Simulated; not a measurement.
CH7BOSSi, SMILES B[SiH2]SCO: vertical energies of changing the electron count, run with the program's Python interface.

The script, `run_ip.py`:
```python
"""Vertical ionisation energy of CH7BOSSi."""

import dft as az


def energy(molecule, charge=0, unpaired=0):
    calc = molecule.calculation().basis(gaussian="def2-TZVP").functional("r2scan0")
    if charge:
        calc = calc.charge(charge)
    if unpaired:
        calc = calc.spin("collinear", total=unpaired)
    report = calc.run(threads=1, backend="cpu").report
    if report["published_state_doubts"]:
        print("  doubts:", report["published_state_doubts"])
    return report["free_energy_ev"]

GEOMETRY = """
B    -1.24370   -0.07590    1.72420
Si   -0.37800   -1.34810    0.61840
S     1.44930   -0.52590   -0.11860
C     0.76410    0.64170   -1.27310
O     1.67420    1.33920   -1.98110
H    -0.76660    0.42090    2.67440
H    -2.34030    0.34890    1.40610
H    -1.18860   -1.71240   -0.52210
H    -0.08860   -2.51690    1.47960
H     0.08680    0.06120   -1.98050
H     0.01050    1.33360   -0.70300
H     2.09800    1.97840   -1.29040
"""


def main() -> None:
    mol = az.Crystal.molecule()
    for line in GEOMETRY.strip().splitlines():
        symbol, *xyz = line.split()
        mol = mol.atom(symbol, [float(v) for v in xyz])

    # total-energy differences at one geometry
    parent = energy(mol, 0, 0)
    cation = energy(mol, 1, 1)
    print(f"E(N)   = {parent:.5f} eV")
    print(f"E(N-1) = {cation:.5f} eV  (1 unpaired)")
    print(f"vertical ionisation energy {cation - parent:.3f} eV")


if __name__ == "__main__":
    main()
```

What does it cost to change the electron count at this fixed geometry?

At this unrelaxed geometry removing an electron costs 8.81 eV.

The run itself:

`python run_ip.py` gives:
```text
E(N)   = -22583.78680 eV
E(N-1) = -22574.97332 eV  (1 unpaired)
vertical ionisation energy 8.813 eV
```

The settings weren't tested for convergence. The geometry is a force-field or estimated start, not a minimum of this method, and the basis set is short of its limit. All parts are taken at fixed geometry, without zero-point energy. At an unrelaxed start these energies can be a whole eV from those at the minimum, and a small affinity can change sign. Timing: 61 s on 1 thread of Arm Neoverse V1, on a shared host, peak memory 0.76 GiB.
